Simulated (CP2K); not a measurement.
**Si2N2H6F2 (SMILES N[SiH2][Si](N)(F)F): GFN2-xTB**

Aim: the vertical ionisation energy of Si2N2H6F2 at GFN2-xTB, from 2 runs. 

The calculation is run with CP2K 2026.2.

2 further runs of the same task are left out: 2 that didn't finish.

## Step 1: The system as given

Si2N2H6F2: 12 atoms, total charge 0, spin state singlet. SMILES: `N[SiH2][Si](N)(F)F`. Geometry: a rough force-field guess. This is one conformer, not always the lowest.

Bond lengths: N1–Si2 1.773 Å, Si2–Si3 2.414 Å, Si3–N4 1.635 Å, Si3–F5 1.629 Å, Si3–F6 1.589 Å, N1–H7 0.989 Å, N1–H8 0.988 Å, Si2–H9 1.498 Å, Si2–H10 1.498 Å, N4–H11 1.067 Å, N4–H12 0.984 Å. Some angles: N1–Si2–Si3 115.2°, Si2–Si3–N4 111.8°, Si2–Si3–F5 109.5°, Si2–Si3–F6 112.3°, N4–Si3–F5 102.6°, N4–Si3–F6 110.0°, F5–Si3–F6 110.1°, N1–Si2–H9 105.0°, N1–Si2–H10 105.6°, Si3–Si2–H9 112.4°.

## Step 2: Energy and gradient at GFN2-xTB

Input file job.inp:

```
&GLOBAL
  PROJECT job
  RUN_TYPE ENERGY_FORCE
  PRINT_LEVEL MEDIUM
&END GLOBAL
&FORCE_EVAL
  METHOD QUICKSTEP
  &DFT
    &QS
      METHOD XTB
      EPS_DEFAULT 1.0E-10
      &XTB
        GFN_TYPE TBLITE
        &TBLITE
          METHOD GFN2
        &END TBLITE
        CHECK_ATOMIC_CHARGES F
      &END XTB
    &END QS
    &POISSON
      PERIODIC NONE
      POISSON_SOLVER ANALYTIC
    &END POISSON
    # self-consistent field
    &SCF
      SCF_GUESS ATOMIC
      EPS_SCF 1.0E-07
      MAX_SCF 150
      ADDED_MOS 2
      &DIAGONALIZATION
        ALGORITHM STANDARD
      &END DIAGONALIZATION
      &MIXING
        METHOD DIRECT_P_MIXING
        ALPHA 0.4
      &END MIXING
      &SMEAR ON
        METHOD FERMI_DIRAC
        ELECTRONIC_TEMPERATURE [K] 300
      &END SMEAR
    &END SCF
    &PRINT
      &MOMENTS
        PERIODIC F
        REFERENCE COM
        MAX_MOMENT 1
      &END MOMENTS
      &MO ON
        ENERGIES T
        OCCUPATION_NUMBERS T
        NDIGITS 6
        &EACH
          QS_SCF 0
        &END EACH
        ADD_LAST NUMERIC
      &END MO
      &HIRSHFELD OFF
      &END HIRSHFELD
    &END PRINT
  &END DFT
  &SUBSYS
    &CELL
      ABC 16.2 15.3 16.4
      PERIODIC NONE
    &END CELL
    &COORD
      N      1.286000    -0.855900     1.733900
      Si     0.690800     0.689200     1.099700
      Si    -0.480700     0.553800    -1.006900
      N     -1.440600    -0.767000    -1.083900
      F      0.587400     0.288600    -2.207300
      F     -1.329600     1.862600    -1.311300
      H      1.903400    -1.247900     1.067700
      H      0.482800    -1.425700     1.809200
      H      1.901400     1.568700     1.024900
      H     -0.211400     1.240500     2.161300
      H     -2.296500    -0.475700    -1.650200
      H     -1.016100    -1.486400    -1.603100
    &END COORD
    &TOPOLOGY
      &CENTER_COORDINATES
      &END CENTER_COORDINATES
    &END TOPOLOGY
  &END SUBSYS
  # extra output
  &PRINT
    &FORCES ON
    &END FORCES
  &END PRINT
&END FORCE_EVAL
```

The run is started by

```bash
$ OMP_NUM_THREADS=1 cp2k.psmp job.inp > job.out
```

The log of the run:

```text
CP2K| version string:                                       CP2K version 2026.2
[...]
 GLOBAL| Method name                                                        CP2K
[...]
 GLOBAL| Run type                                                   ENERGY_FORCE
[...]
                             - Atoms:                                         12
[...]
                             - Spherical basis functions:                     40
[...]
 Number of electrons:                                                         38
[...]
  *** SCF run converged in    21 steps ***
[...]
  Fermi energy:                                                -0.22360304047295
[...]
 TB_DIPOLE| Moment [Debye]         -0.44831752      -1.60555754       1.05014371
 TB_DIPOLE| Derivative [a.u.]       0.00000000       0.00000000       0.00000000
[...]
 ENERGY| Total FORCE_EVAL ( QS ) energy [hartree]            -21.951148636461916
 FORCES| Atomic forces [hartree/bohr]
 FORCES|   Atom     x               y               z               |f|
 FORCES|      1 -1.00341377E-02  4.05547466E-02 -6.74158626E-03   4.23180857E-02
 FORCES|      2 -1.29640325E-03  7.17223783E-03 -3.32098708E-03   8.00940772E-03
 FORCES|      3  7.01771402E-02  4.54094085E-02  3.92896385E-02   9.23608201E-02
 FORCES|      4 -8.04323502E-02 -1.96796919E-02 -2.26710570E-02   8.58523736E-02
 FORCES|      5  1.26533444E-03  9.97449755E-03 -2.92201414E-03   1.04704269E-02
 FORCES|      6 -3.04310368E-03  7.41343595E-03 -6.58690057E-03   1.03733684E-02
 FORCES|      7  1.45485916E-02 -1.36729120E-02 -8.12793307E-03   2.15562830E-02
 FORCES|      8 -1.21413054E-02 -2.09657809E-02  6.72744229E-03   2.51442587E-02
 FORCES|      9 -7.66729454E-03 -6.72031557E-03 -6.68931299E-04   1.02175103E-02
 FORCES|     10  5.65420269E-03 -5.24776548E-03 -7.06776327E-03   1.04624246E-02
 FORCES|     11  1.71009723E-02 -1.83258270E-02  2.05958487E-02   3.24417659E-02
 FORCES|     12  5.86835360E-03 -2.59120336E-02 -8.50575690E-03   2.78965762E-02
 FORCES| Sum    -9.28077060E-17 -8.67361738E-17 -2.27248775E-16
[...]
```

It took 0.89 s on 1 thread of AMD EPYC 9R45 (Zen 5), shared host; peak memory 0.19 GiB.

## Step 3: The doublet cation at the same level

Input file molecule.inp:

```
&GLOBAL
  PROJECT_NAME molecule
  RUN_TYPE ENERGY_FORCE
  PRINT_LEVEL MEDIUM
&END GLOBAL

&FORCE_EVAL
  METHOD QS
  &DFT
    CHARGE 1
    MULTIPLICITY 2
    UNRESTRICTED_KOHN_SHAM T
    &QS
      METHOD XTB
      EPS_DEFAULT 1.0E-10
      &XTB
        GFN_TYPE TBLITE
        &TBLITE
          METHOD GFN2
        &END TBLITE
        CHECK_ATOMIC_CHARGES F
      &END XTB
    &END QS
    &POISSON
      PERIODIC NONE
      POISSON_SOLVER ANALYTIC
    &END POISSON
    # self-consistent field
    &SCF
      SCF_GUESS ATOMIC
      EPS_SCF 1.0E-07
      MAX_SCF 150
      ADDED_MOS 2
      &DIAGONALIZATION
        ALGORITHM STANDARD
      &END DIAGONALIZATION
      &MIXING
        METHOD DIRECT_P_MIXING
        ALPHA 0.4
      &END MIXING
      &SMEAR ON
        METHOD FERMI_DIRAC
        ELECTRONIC_TEMPERATURE [K] 300
      &END SMEAR
    &END SCF
    &PRINT
      &MOMENTS
        PERIODIC F
        REFERENCE COM
        MAX_MOMENT 1
      &END MOMENTS
      &MO ON
        ENERGIES T
        OCCUPATION_NUMBERS T
        NDIGITS 6
        &EACH
          QS_SCF 0
        &END EACH
        ADD_LAST NUMERIC
      &END MO
      &HIRSHFELD OFF
      &END HIRSHFELD
    &END PRINT
  &END DFT
  # structure
  &SUBSYS
    # box in angstrom
    &CELL
      ABC [angstrom] 16.2 15.3 16.4
      PERIODIC NONE
    &END CELL
    &COORD
      N      1.286000    -0.855900     1.733900
      Si     0.690800     0.689200     1.099700
      Si    -0.480700     0.553800    -1.006900
      N     -1.440600    -0.767000    -1.083900
      F      0.587400     0.288600    -2.207300
      F     -1.329600     1.862600    -1.311300
      H      1.903400    -1.247900     1.067700
      H      0.482800    -1.425700     1.809200
      H      1.901400     1.568700     1.024900
      H     -0.211400     1.240500     2.161300
      H     -2.296500    -0.475700    -1.650200
      H     -1.016100    -1.486400    -1.603100
    &END COORD
    &TOPOLOGY
      &CENTER_COORDINATES
      &END CENTER_COORDINATES
    &END TOPOLOGY
  &END SUBSYS
  # extra output
  &PRINT
    &FORCES ON
    &END FORCES
  &END PRINT
&END FORCE_EVAL
```

The run is started by

```bash
$ OMP_NUM_THREADS=1 cp2k.psmp -i molecule.inp > molecule.out 2>&1
```

The log of the run:

```text
CP2K| version string:                                       CP2K version 2026.2
[...]
 GLOBAL| Method name                                                        CP2K
[...]
 GLOBAL| Run type                                                   ENERGY_FORCE
[...]
                             - Atoms:                                         12
[...]
                             - Spherical basis functions:                     40
[...]
 Number of electrons:                                                         19
[...]
  *** SCF run converged in    26 steps ***
[...]
  Fermi energy:                                                -0.58298948374208
[...]
 TB_DIPOLE| Moment [Debye]          0.44309395      -2.51630491       3.71229412
 TB_DIPOLE| Derivative [a.u.]       0.00000000       0.00000000       0.00000000
[...]
 ENERGY| Total FORCE_EVAL ( QS ) energy [hartree]            -21.474642160325619
 FORCES| Atomic forces [hartree/bohr]
 FORCES|   Atom     x               y               z               |f|
 FORCES|      1 -2.32501491E-02  5.11808921E-02 -2.88126550E-02   6.31682059E-02
 FORCES|      2  2.16057301E-02  6.00512497E-03  3.73431064E-02   4.35588877E-02
 FORCES|      3  3.66951806E-02  4.27573513E-02 -2.25192968E-02   6.06782176E-02
 FORCES|      4 -6.62452744E-02 -1.04141168E-02 -1.24114912E-02   6.81977663E-02
 FORCES|      5 -1.43178651E-03  1.47426886E-02  1.79305908E-02   2.32573207E-02
 FORCES|      6  1.14860086E-02 -2.82428510E-03  6.38234949E-03   1.34402144E-02
 FORCES|      7  2.19259769E-02 -1.73934579E-02 -4.85886275E-03   2.84057985E-02
 FORCES|      8 -1.28773704E-02 -2.56635636E-02  1.40195596E-02   3.19529844E-02
 FORCES|      9 -8.37167448E-03 -6.55052265E-03 -8.23482640E-03   1.34464362E-02
 FORCES|     10 -5.70258677E-04 -6.00505712E-03 -1.23582304E-02   1.37517913E-02
 FORCES|     11  1.45563430E-02 -1.62349206E-02  2.18191711E-02   3.08469771E-02
 FORCES|     12  6.47727440E-03 -2.96001333E-02 -8.29941487E-03   3.14166081E-02
 FORCES| Sum    -4.55364912E-16  9.36750677E-17  2.28983499E-16
[...]
```

It took 0.93 s on 1 thread of AMD EPYC 9R45 (Zen 5), shared host; peak memory 0.19 GiB.

## Step 4: What came out

At GFN2-xTB:

```
                                                    quantity         value
                             singlet Si2N2H6F2: total energy  -21.95115 Eh
singlet Si2N2H6F2: dipole moment (from atomic charges alone)        1.97 D
                              singlet Si2N2H6F2: HOMO energy     -10.17 eV
                              singlet Si2N2H6F2: LUMO energy      -5.19 eV
                            singlet Si2N2H6F2: HOMO–LUMO gap       4.97 eV
                 singlet Si2N2H6F2: largest force on an atom    4.749 eV/Å
                                doublet cation: total energy  -21.47464 Eh
          doublet cation: HOMO energy (highest over α and β)     -15.96 eV
           doublet cation: LUMO energy (lowest over α and β)     -15.77 eV
                    doublet cation: largest force on an atom    3.507 eV/Å
          vertical ionisation energy (to the doublet cation)     12.966 eV
```

The vertical ionisation energy comes to 12.97 eV (1251 kJ/mol). The largest force (singlet Si2N2H6F2) is 4.75 eV/Å: the shape isn't a stationary point for this species at this level. No empirical shift is applied, and without it xTB methods put this difference several eV too high. The dipole (singlet Si2N2H6F2) comes from point charges on the atoms alone, without atomic dipoles, so it is partial.
